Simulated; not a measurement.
**Zirconium, bcc under r²SCAN: structure, energy and stiffness**

What does r²SCAN give for zirconium in the bcc structure? We relax it, solve it on a dense k-mesh, then scale the cell to 7 volumes from 88 to 112 % of the relaxed one and try a fit of the equation of state. The start is ferromagnetic. 

This is Zr in the bcc structure; at room conditions it is hcp.

Computed with an electronic-structure code (DFT r2SCAN, plane waves (500 eV) with PAW, scalar-relativistic; the PAW data stem from PBE, with regenerated cores, unless a step says otherwise).

## (1) The starting structure

The structure is cubic, space group Im-3m (No. 229). The conventional cell has a = 3.598 Å, b = 3.598 Å, c = 3.598 Å, α = 90.00°, β = 90.00°, γ = 90.00°. Around Zr (site symmetry m-3m) lie 8 Zr at 3.12 Å.

Coordinates:

```xyz
1
Lattice="-1.7988 1.7988 1.7988 1.7988 -1.7988 1.7988 1.7988 1.7988 -1.7988" Properties=species:S:1:pos:R:3 pbc="T T T"
Zr    0.0000    0.0000    0.0000
```

The atoms start with moments of +1 μB.

## (2) Relaxation of the cell

input.yaml

```yaml
crystal:
  lattice:
    - [-1.7987839886, 1.7987839886, 1.7987839886]
    - [1.7987839886, -1.7987839886, 1.7987839886]
    - [1.7987839886, 1.7987839886, -1.7987839886]
  atoms:
    - { symbol: Zr, position: [0.0, 0.0, 0.0], spin: 1.0 }
hamiltonian:
  xc: r2scan
  pseudopotentials:
    kind: paw
    paw:
      Zr: "pseudopotentials/Zr.paw"
basis:
  ecutwfc: 500
  fft_grid_basis: typed
kpoints:
  mp_grid: { grid: [12, 12, 12], shift: [0, 0, 0] }
magnetization:
  spin_polarized: true
scf:
  occupations: { method: fermi_dirac, width: 0.05 }
relax:
  max_steps: 60
  f_tol: 0.01
  cell: {}
```

The run is started by

```
dft run input.yaml --threads 2 --pin off --max-ram 6144MiB --backend cpu --events-out ev --progress --plain --runs-dir out
```

Standard output:

```text
Warning: RAYON_NUM_THREADS=2 ignored (pool sized by the plan → 2); use --threads N
Engine: dft, x86_64-unknown-linux-gnu
Pseudopotentials: kind: paw
Pseudopotential: Zr, paw, valence charge 12, recommended cutoff 500 eV (meta_gga), <dir>
Functional definition: r2SCAN
  parameter k0 = 0.174
  parameter k1 = 0.065
  parameter a1 = 4.9479
  exchange = r2scan_x(k0 = k0, k1 = k1, a1 = a1)
  correlation = r2scan_c
Crystal: 1 atoms, lattice volume = 23.281 Å³
Basis set: ecut = 500 eV, 603 PW (Γ), exchange–correlation on 96×96×96 points (64 copies of the dense FFT grid, shifted against one another)
Bands: 11, of which v1, the nominal top of the filled ones, is band 6 counted from 1 (5 counted from 0)
Symmetry: 48 space group operations
Space group: Im-3m (ITA 229), of the structure as read, at distance tolerance 2.9e-5 Å
Magnetic group: BNS 229.140 (UNI 1642), of the structure as read, at distance tolerance 2.9e-5 Å
k-points: 72 of 1728
Non-local potential: Zr, projectors of the file, l = 0: 3, l = 1: 2, l = 2: 2, l = 3: 2
PAW form: soft (Blöchl's): semilocal exchange-correlation on the pseudo side does not see the compensation charge
PAW frozen core: Zr, regenerated for the run's functional (the file was generated under x = pbe(κ = 0.804, μ = 0.2195149727645171), c = pbe(β = 0.06672455060314922))
PAW one-centre angular grid: Zr, 590 points (default); XC on 160 Gauss nodes
Initial density: superposition of atomic densities (chi_scale 0.1, normalization cell)
Starting moments: Σ|m| = 1 μB on 1 of 1 site
Initial wavefunctions: pseudopotential atomic-orbital guess
Functional: x = r2scan, c = r2scan; τ floored in thin density (d = 2e-4 eV/Å³)
iter 1 solved again at ethr=2.17e-3 eV; its pass at ethr=3.10e-3 eV (dr2=2.60e-1 eV) is discarded
SCF iter   1: F=—  HF=-4194.843813 eV  |F-HF|=—  |Δ(HF+E_count)|=         —  Δρ=2.36e-2 (↑2.36e-2 ↓9.81e-3)  dr2=2.92e-1  dr2_τ=2.98e-3  dr2_m=2.10e-2  M=0.838 μB ∫|m|=0.838 μB  β_m=1.00  ethr=2.17e-3  ⟨swp⟩=1.9  Hψ=11916  notcnv=0
Mixer restart at iter 1: flushing history
preconditioner: auto → none  [metal: Δε(μ)=0.006 eV  Ē_g=7.088 eV  σ=0.050 eV  W_gap=0.03  n_scr=0 (ndim 8)  ℏωp=15.4 eV  f_vac=0.000  D(μ)=2.44/eV (n_scr^D=42)]
SCF iter   2: F=—  HF=-4194.919821 eV  |F-HF|=—  |Δ(HF+E_count)|=         —  Δρ=1.27e-2 (↑1.27e-2 ↓7.86e-3)  dr2=7.28e-2  dr2_τ=2.07e-3  dr2_m=1.04e-2  M=0.568 μB ∫|m|=0.568 μB  β_m=0.93  ethr=2.17e-3  ⟨swp⟩=2.9  Hψ=2936  notcnv=0
Mixer restart at iter 2: flushing history
SCF iter   3: F=—  HF=-4194.916265 eV  |F-HF|=—  |Δ(HF+E_count)|=   3.56e-3  Δρ=7.43e-3 (↑7.43e-3 ↓5.84e-3)  dr2=1.95e-2  dr2_τ=6.75e-4  dr2_m=5.16e-3  M=0.376 μB ∫|m|=0.376 μB  β_m=0.66  ethr=6.07e-4  ⟨swp⟩=2.6  Hψ=2663  notcnv=0  defer=2  κ⁻¹=1.0e0(r=1)
SCF iter   4: F=—  HF=-4194.918758 eV  |F-HF|=—  |Δ(HF+E_count)|=   2.49e-3  Δρ=3.04e-3 (↑2.53e-3 ↓3.04e-3)  dr2=9.45e-4  dr2_τ=5.58e-5  dr2_m=1.09e-3  M=0.145 μB ∫|m|=0.150 μB  β_m=1.00  ethr=1.62e-4  ⟨swp⟩=2.2  Hψ=2891  notcnv=0  defer=2  κ⁻¹=9.1e-3(r=2)
SCF iter   5: F=—  HF=-4194.914522 eV  |F-HF|=—  |Δ(HF+E_count)|=   4.24e-3  Δρ=1.25e-3 (↑1.07e-3 ↓1.25e-3)  dr2=6.55e-5  dr2_τ=2.67e-5  dr2_m=2.47e-4  M=0.039 μB ∫|m|=0.039 μB  β_m=0.88  ethr=7.88e-6  ⟨swp⟩=2.0  Hψ=3177  notcnv=0  defer=3  κ⁻¹=3.9e-3(r=3)
SCF iter   6: F=—  HF=-4194.912585 eV  |F-HF|=—  |Δ(HF+E_count)|=   1.94e-3  Δρ=7.02e-4 (↑6.07e-4 ↓7.02e-4)  dr2=2.83e-5  dr2_τ=7.71e-6  dr2_m=7.87e-5  M=-0.010 μB ∫|m|=0.011 μB  β_m=0.48  ethr=5.46e-7  ⟨swp⟩=2.1  Hψ=2585  notcnv=0  defer=3  κ⁻¹=2.3e-4(r=4)
SCF iter   7: F=—  HF=-4194.911842 eV  |F-HF|=—  |Δ(HF+E_count)|=   7.43e-4  Δρ=3.47e-4 (↑2.73e-4 ↓3.47e-4)  dr2=1.02e-5  dr2_τ=6.27e-7  dr2_m=1.57e-5  M=-0.028 μB ∫|m|=0.028 μB  β_m=1.00  ethr=2.36e-7  ⟨swp⟩=2.2  Hψ=2375  notcnv=0  defer=3  κ⁻¹=1.0e-4(r=5)
SCF iter   8: F=—  HF=-4194.911570 eV  |F-HF|=—  |Δ(HF+E_count)|=   2.72e-4  Δρ=1.06e-4 (↑7.88e-5 ↓1.06e-4)  dr2=6.13e-7  dr2_τ=9.69e-8  dr2_m=1.51e-6  M=-0.035 μB ∫|m|=0.035 μB  β_m=1.00  ethr=8.52e-8  ⟨swp⟩=2.0  Hψ=2454  notcnv=0  defer=3  κ⁻¹=2.2e-5(r=6)
SCF iter   9: F=—  HF=-4194.911510 eV  |F-HF|=—  |Δ(HF+E_count)|=   5.99e-5  Δρ=3.03e-5 (↑2.78e-5 ↓3.03e-5)  dr2=1.37e-8  dr2_τ=1.69e-8  dr2_m=1.70e-7  M=-0.038 μB ∫|m|=0.038 μB  β_m=1.00  ethr=5.11e-9  ⟨swp⟩=2.0  Hψ=2527  notcnv=0  defer=3  κ⁻¹=3.5e-6(r=7)
SCF iter  10: F=—  HF=-4194.911512 eV  |F-HF|=—  |Δ(HF+E_count)|=   1.73e-6  Δρ=2.10e-5 (↑2.10e-5 ↓1.96e-5)  dr2=3.86e-9  dr2_τ=9.06e-9  dr2_m=8.57e-8  M=-0.036 μB ∫|m|=0.036 μB  β_m=1.00  ethr=1.14e-10  ⟨swp⟩=2.0  Hψ=2507  notcnv=0  defer=3  κ⁻¹=1.9e-7(r=8)
SCF iter  11: F=—  HF=-4194.911512 eV  |F-HF|=—  |Δ(HF+E_count)|=   3.95e-7  Δρ=2.07e-5 (↑2.07e-5 ↓1.89e-5)  dr2=4.32e-9  dr2_τ=8.57e-9  dr2_m=8.07e-8  M=-0.036 μB ∫|m|=0.036 μB  β_m=1.00  ethr=3.22e-11  ⟨swp⟩=2.0  Hψ=2499  notcnv=0  defer=3  κ⁻¹=1.9e-9(r=8)
SCF iter  12: F=—  HF=-4194.911512 eV  |F-HF|=—  |Δ(HF+E_count)|=   5.43e-7  Δρ=1.94e-5 (↑1.94e-5 ↓1.76e-5)  dr2=4.30e-9  dr2_τ=7.73e-9  dr2_m=6.98e-8  M=-0.037 μB ∫|m|=0.037 μB  β_m=1.00  ethr=3.22e-11  ⟨swp⟩=3.4  Hψ=3108  notcnv=0  defer=3  κ⁻¹=1.6e-8(r=8)
SCF iter  13: F=—  HF=-4194.911508 eV  |F-HF|=—  |Δ(HF+E_count)|=   3.77e-6  Δρ=2.21e-5 (↑2.21e-5 ↓2.02e-5)  dr2=4.16e-9  dr2_τ=1.00e-8  dr2_m=9.25e-8  M=-0.042 μB ∫|m|=0.042 μB  β_m=1.00  ethr=3.22e-11  ⟨swp⟩=3.0  Hψ=3415  notcnv=0  defer=3  κ⁻¹=1.1e-7(r=8)
SCF iter  14: F=—  HF=-4194.911513 eV  |F-HF|=—  |Δ(HF+E_count)|=   5.03e-6  Δρ=1.79e-5 (↑1.79e-5 ↓1.61e-5)  dr2=3.63e-9  dr2_τ=6.67e-9  dr2_m=5.93e-8  M=-0.035 μB ∫|m|=0.035 μB  β_m=1.00  ethr=3.22e-11  ⟨swp⟩=3.3  Hψ=3567  notcnv=0  defer=3  κ⁻¹=3.3e-7(r=8)
SCF iter  15: F=—  HF=-4194.911525 eV  |F-HF|=—  |Δ(HF+E_count)|=   1.18e-5  Δρ=1.25e-5 (↑1.25e-5 ↓9.69e-6)  dr2=6.12e-9  dr2_τ=2.39e-9  dr2_m=2.40e-8  M=-0.005 μB ∫|m|=0.005 μB  β_m=1.00  ethr=3.03e-11  ⟨swp⟩=4.1  Hψ=4332  notcnv=0  defer=3  κ⁻¹=1.5e-6(r=8)
SCF iter  16: F=—  HF=-4194.911525 eV  |F-HF|=—  |Δ(HF+E_count)|=   4.81e-7  Δρ=9.94e-6 (↑9.94e-6 ↓6.98e-6)  dr2=8.99e-9  dr2_τ=1.19e-9  dr2_m=1.17e-8  M=0.004 μB ∫|m|=0.004 μB  β_m=1.00  ethr=3.03e-11  ⟨swp⟩=4.0  Hψ=4104  notcnv=0  defer=3  κ⁻¹=2.6e-6(r=8)
SCF iter  17: F=—  HF=-4194.911525 eV  |F-HF|=—  |Δ(HF+E_count)|=   5.88e-7  Δρ=9.69e-6 (↑9.69e-6 ↓6.46e-6)  dr2=1.60e-8  dr2_τ=8.70e-10  dr2_m=7.39e-9  M=0.012 μB ∫|m|=0.012 μB  β_m=1.00  ethr=3.03e-11  ⟨swp⟩=3.7  Hψ=3856  notcnv=0  defer=3  κ⁻¹=2.7e-4(r=8)
SCF iter  18: F=—  HF=-4194.911525 eV  |F-HF|=—  |Δ(HF+E_count)|=   1.30e-7  Δρ=3.91e-6 (↑3.91e-6 ↓3.35e-6)  dr2=5.07e-9  dr2_τ=1.23e-10  dr2_m=3.16e-10  M=0.006 μB ∫|m|=0.006 μB  β_m=1.00  ethr=3.03e-11  ⟨swp⟩=3.0  Hψ=3422  notcnv=0  defer=3  κ⁻¹=2.6e-4(r=8)
SCF iter  19: F=—  HF=-4194.911525 eV  |F-HF|=—  |Δ(HF+E_count)|=   1.48e-7  Δρ=4.70e-6 (↑4.70e-6 ↓3.76e-6)  dr2=6.98e-10  dr2_τ=3.52e-10  dr2_m=3.50e-9  M=-0.006 μB ∫|m|=0.006 μB  β_m=1.00  ethr=3.03e-11  ⟨swp⟩=4.0  Hψ=4217  notcnv=0  defer=3  κ⁻¹=1.0e-4(r=8)
SCF iter  20: F=—  HF=-4194.911525 eV  |F-HF|=—  |Δ(HF+E_count)|=   3.27e-7  Δρ=2.24e-6 (↑2.24e-6 ↓1.87e-6)  dr2=1.29e-10  dr2_τ=8.49e-11  dr2_m=8.50e-10  M=-0.002 μB ∫|m|=0.002 μB  β_m=1.00  ethr=5.82e-12  ⟨swp⟩=4.0  Hψ=4127  notcnv=0  defer=3  κ⁻¹=6.2e-5(r=8)
SCF iter  21: F=—  HF=-4194.911525 eV  |F-HF|=—  |Δ(HF+E_count)|=   2.13e-8  Δρ=1.05e-6 (↑1.05e-6 ↓8.74e-7)  dr2=3.77e-11  dr2_τ=1.94e-11  dr2_m=1.80e-10  M=-0.001 μB ∫|m|=0.001 μB  β_m=1.00  ethr=1.07e-12  ⟨swp⟩=3.0  Hψ=3422  notcnv=0  defer=3  κ⁻¹=3.3e-5(r=8)
SCF iter  22: F=—  HF=-4194.911525 eV  |F-HF|=—  |Δ(HF+E_count)|=   3.97e-9  Δρ=2.14e-7 (↑2.14e-7 ↓2.00e-7)  dr2=6.65e-13  dr2_τ=1.12e-12  dr2_m=8.80e-12  M=-0.000 μB ∫|m|=0.000 μB  β_m=1.00  ethr=1.00e-12  ⟨swp⟩=3.2  Hψ=3366  notcnv=0  defer=3  κ⁻¹=9.9e-6(r=8)
SCF iter  23: F=-4194.911525 eV  HF=-4194.911525 eV  |F-HF|=1.27e-11  |Δ(HF+E_count)|=   1.54e-9  Δρ=1.63e-7 (↑1.54e-7 ↓1.63e-7)  dr2=4.59e-14  dr2_τ=5.25e-13  dr2_m=5.34e-12  M=-0.000 μB ∫|m|=0.000 μB  ethr=1.00e-12  ⟨swp⟩=1.0  Hψ=5529  notcnv=0
WARN: the starting moments were not kept: the SCF closed with an absolute magnetisation of 1.4e-4 μB, where they sum to 1 μB in size (1 site). That is at most 0.1 of that sum. Measured as dr2_m measures the in/out step, that magnetisation stands 2.8e-9 eV from none, at or under the dr2_threshold of 1.0e-7 eV: it is no larger than a step whose dr2_m would equal this threshold. The system may hold no moment; this SCF shows only that its start led to no more than that. To try another start: raise the starting moments (crystal.atoms[].spin, magnetization.per_species, magnetization.initial_magnetization, or on a non-collinear deck that types none of these the spinor_matrix: blocks that start its atoms; where the total moment is fixed, keep their sum and leave initial_magnetization as it is; typed ones take the place of any that the run laid by itself, positive ones on a crystal's lanthanoids without a Hubbard term where scf.initial_density.shell_occupations: [] is typed) or, if the notice of its spin-set hold's release reads "site moments contracting" or "site moments show no strong build", lengthen the hold (scf.mixing.spin_hold: { on: { confirm: 4 } }). Each may lead to a state that holds a moment. A second SCF, from the converged charge density, with the starting moments and any scf.initial_density.shell_occupations laid on it anew, would have followed, and was not run: the deck does not ask for one (magnetization.retry_lost_moments is false, the default). To let it run, set magnetization.retry_lost_moments: true and run the deck again, where that key's refused combinations let it; where memory then withholds it, that run's warning says so.
SCF 1 converged in 23 iterations: F = -4194.911525 eV  dr2 = 4.59e-14
relax step   1: F+E_penalty+E_count = -4194.91152519 eV  Δ(F+E_penalty+E_count) = +0.000e0 eV  max|allowed force component| = 0.000e0 eV/Å  Δτ_max = 0.0000 Å  P = -1.178 GPa  Ω = 23.281 Å³  (23 SCF iters, dr2 threshold 1.00e-7 eV, accepted)
[... 25 lines left out ...]
relax step   2: F+E_penalty+E_count = -4194.91229842 eV  Δ(F+E_penalty+E_count) = -7.732e-4 eV  max|allowed force component| = 0.000e0 eV/Å  Δτ_max = 0.0000 Å  P = +0.961 GPa  Ω = 22.717 Å³  energy of the carried Pulay correction = +3.352e-4 eV  (16 SCF iters, dr2 threshold 1.00e-7 eV, accepted)
[... 25 lines left out ...]
relax step   3: F+E_penalty+E_count = -4194.91288406 eV  Δ(F+E_penalty+E_count) = -5.856e-4 eV  max|allowed force component| = 0.000e0 eV/Å  Δτ_max = 0.0000 Å  P = -0.011 GPa  Ω = 22.967 Å³  energy of the carried Pulay correction = +1.857e-4 eV  (20 SCF iters, dr2 threshold 1.00e-7 eV, accepted)
[... 14 lines left out ...]
relax step   4: F+E_penalty+E_count = -4194.91269624 eV  Δ(F+E_penalty+E_count) = +1.878e-4 eV  max|allowed force component| = 0.000e0 eV/Å  Δτ_max = 0.0000 Å  P = -0.014 GPa  Ω = 22.967 Å³  stress off target by 1.38e-2 GPa  SCF on the basis re-selected at this cell (its energy is not comparable with the rows above)  (9 SCF iters)
basis re-selected at this cell: Δ(F+E_penalty+E_count) = +1.878e-4 eV, ΔP = -0.003 GPa vs the last step (what re-selecting the basis moved, of the pressure what is left beyond the Pulay correction that the steps carried, after the strain that the cell walked since its last selection, with what the two solves' SCF thresholds leave and, on support functions, any second-order correction that the steps lacked; it is no measure of the basis error at this ecutwfc). This SCF's stress stands 1.38e-2 GPa from its target on what of the cell is left free (relax.cell.stress_tol is 5.00e-2 GPa) and its largest allowed force component is 0.00e0 eV/Å (relax.f_tol is 1.00e-2 eV/Å): within both
SCF converged after 9 iterations
Stability not checked: this state was not tested for a lower state beside it, because the mixer in use, unlike msr1, does not test its closes by its own steps (another_mixer; see scf.mixing.algorithm and scf.lower_state_search)
Magnetization: -0.0000 μB (6.0000 up, 6.0000 down)
Absolute magnetization: 0.0000 μB (∫|ρ↑−ρ↓|, with the PAW one-centre terms)
Spin contamination: 0.0000 ħ² per cell (⟨S²⟩ above its minimum at these occupations)
Per-site moments (μB) at R_I (Å): [(-2.7822350123297895e-6, 1.2793809998538757)]
Free energy (F): -4194.912696 eV
Harris-Foulkes:  -4194.912696 eV  (|F-HF|=1.82e-12)
Internal energy: -4194.897324 eV  (E = F + TS)
E sigma→0 (E₀):  -4194.905010 eV
Entropy (-TS):   -0.015373 eV (-15.373 meV/atom)
Fermi energy:    13.946669 eV
--- Per-component energies (eV) ---
  E_band       = -103.027403
  E_kinetic    = 332.260570
  E_local      = -618.541643  (includes V_loc(G=0)·N_el)
  E_nonlocal   = 80.393473
  E_hartree    = 191.052344
  E_xc         = -155.185082
  E_vxc        = -210.493967  (∫ρ·V_xc dr)
  E_paw        = -2971.177418  (= ΣΔE_a)
  E_vpaw       = -81.251813  (= ΣTr[D̂ρ^β])
  E_aug_tail   = 0.000008  (compensation charges beyond the density's cutoff)
  E_vtau       = 12.501272  (kinetic-family band-sum trace: ∫τ·v_τ [+ j·A + Jᵃ·Aᵃ] dr)
  E_ewald      = -1053.534834
  E_core_change = -0.164742  (= ΣΔE_core)
  E_smearing   = -0.015373  (= −TS)
  E_closure    = -0.000000  (closes the sum)
  Σ components = -4194.912696   (vs F -4194.912696, Δ=0.00e0)
--- Forces (eV/Å), atoms counted from 1 ---
  atom   1  Zr    -0.00000000     0.00000000    -0.00000000
  max |Σ_I F_I| component: 3.98e-33 eV/Å
--- Stress (GPa, compression-positive) ---
       -0.013822      -0.000000       0.000000
       -0.000000      -0.013822       0.000000
       -0.000000      -0.000000      -0.013822
  P = ⅓ Tr σ = -0.0138 GPa (-0.138 kbar)
--- Relaxed structure (3 steps of the walk, 3 accepted, 1 SCFs on fresh bases) ---
  F+E_penalty+E_count = -4194.91269624 eV   max|allowed force component| = 0.000e0 eV/Å   (the final SCF, on the basis selected at the relaxed cell)
  cell:  # Å, volume = 22.9671 Å³
    - [-1.790669005240552, 1.790669005240552, 1.790669005240552]
    - [1.790669005240552, -1.790669005240552, 1.790669005240552]
    - [1.790669005240552, 1.790669005240552, -1.790669005240552]
  atoms:
    - { symbol: Zr, position: [0.0, 0.0, 0.0] }
```

Wall time 16 s (2 threads of Intel Xeon Platinum 8488C (Sapphire Rapids), shared host); peak memory 0.43 GiB.

Relaxation path:

```tsv
step	energy change (meV/atom)	largest force (eV/Å)	pressure (GPa)	volume (Å³/atom)
1	0.00	0.0000	-1.18	23.281
2	-0.77	0.0000	0.96	22.717
3	-1.36	0.0000	-0.01	22.967
4	-1.17	0.0000	-0.01	22.967
```

Steps that repeat a cell are solved on a basis chosen anew, so their changes of energy are no gain of the relaxation.

Changes in the cell that was computed:

|  | before | after | change |
| --- | --- | --- | --- |
| a (Å) | 3.116 | 3.102 | -0.5 % |
| b (Å) | 3.116 | 3.102 | -0.5 % |
| c (Å) | 3.116 | 3.102 | -0.5 % |
| volume (Å³/atom) | 23.281 | 22.967 | -1.3 % |
| shortest distance (Å) | 3.116 | 3.102 | -0.5 % |
| space group (spins left aside) | Im-3m | Im-3m | same |

## (3) The energy on a finer k-mesh

input.yaml

```yaml
crystal:
  lattice:
    - [-1.7906690052, 1.7906690052, 1.7906690052]
    - [1.7906690052, -1.7906690052, 1.7906690052]
    - [1.7906690052, 1.7906690052, -1.7906690052]
  atoms:
    - { symbol: Zr, position: [0.0, 0.0, 0.0], spin: 1.0 }
hamiltonian:
  xc: r2scan
  pseudopotentials:
    kind: paw
    paw:
      Zr: "pseudopotentials/Zr.paw"
basis:
  ecutwfc: 500
  fft_grid_basis: typed
kpoints:
  mp_grid: { grid: [20, 20, 20], shift: [0, 0, 0] }
magnetization:
  spin_polarized: true
scf:
  occupations: { method: fermi_dirac, width: 0.05 }
```

The run is started by

```
dft run input.yaml --threads 2 --pin off --max-ram 6144MiB --backend cpu --events-out ev --progress --plain --runs-dir out
```

Standard output (excerpt; [...] marks lines left out):

```text
Warning: RAYON_NUM_THREADS=2 ignored (pool sized by the plan → 2); use --threads N
[...]
[... 3 set-up lines as earlier in the session ...]
[...]
Crystal: 1 atoms, lattice volume = 22.967 Å³
Basis set: ecut = 500 eV, 603 PW (Γ), exchange–correlation on 96×96×96 points (64 copies of the dense FFT grid, shifted against one another)
Bands: 11, of which v1, the nominal top of the filled ones, is band 6 counted from 1 (5 counted from 0)
[... 1 set-up line as earlier in the session ...]
Space group: Im-3m (ITA 229), of the structure as read, at distance tolerance 2.8e-5 Å
Magnetic group: BNS 229.140 (UNI 1642), of the structure as read, at distance tolerance 2.8e-5 Å
k-points: 256 of 8000
[...]
Starting moments: Σ|m| = 1 μB on 1 of 1 site
[...]
SCF iter   1: F=—  HF=-4194.839821 eV  |F-HF|=—  |Δ(HF+E_count)|=         —  Δρ=2.37e-2 (↑2.37e-2 ↓9.99e-3)  dr2=2.89e-1  dr2_τ=3.02e-3  dr2_m=2.14e-2  M=0.830 μB ∫|m|=0.830 μB  β_m=1.00  ethr=2.13e-3  ⟨swp⟩=2.0  Hψ=42466  notcnv=0
[...]
SCF iter  16: F=-4194.911721 eV  HF=-4194.911721 eV  |F-HF|=2.91e-11  |Δ(HF+E_count)|=   1.39e-9  Δρ=2.06e-7 (↑2.06e-7 ↓2.04e-7)  dr2=1.75e-12  dr2_τ=7.64e-13  dr2_m=8.05e-12  M=0.000 μB ∫|m|=0.000 μB  ethr=1.00e-12  ⟨swp⟩=3.0  Hψ=13639  notcnv=0
[...]
WARN: the starting moments were not kept: the SCF closed with an absolute magnetisation of 2.2e-5 μB, where they sum to 1 μB in size (1 site). That is at most 0.1 of that sum. Measured as dr2_m measures the in/out step, that magnetisation stands 7.3e-11 eV from none, at or under the [...]
this state was not tested for a lower state beside it, because the mixer in use, unlike msr1, does not test its closes by its own steps (another_mixer; see scf.mixing.algorithm and scf.lower_state_search)
SCF converged after 16 iterations
Magnetization: 0.0000 μB (6.0000 up, 6.0000 down)
Absolute magnetization: 0.0000 μB (∫|ρ↑−ρ↓|, with the PAW one-centre terms)
Spin contamination: 0.0000 ħ² per cell (⟨S²⟩ above its minimum at these occupations)
Per-site moments (μB) at R_I (Å): [(1.4729861903802386e-5, 1.2793809998249026)]
Free energy (F): -4194.911721 eV
[...]
E sigma→0 (E₀):  -4194.904693 eV
Entropy (-TS):   -0.014055 eV (-14.055 meV/atom)
Fermi energy:    13.961774 eV
[...]
```

It took 11 s on 2 threads of Intel Xeon Platinum 8488C (Sapphire Rapids), shared host; peak memory 0.51 GiB.

(Part 1 of 2 ends here.)
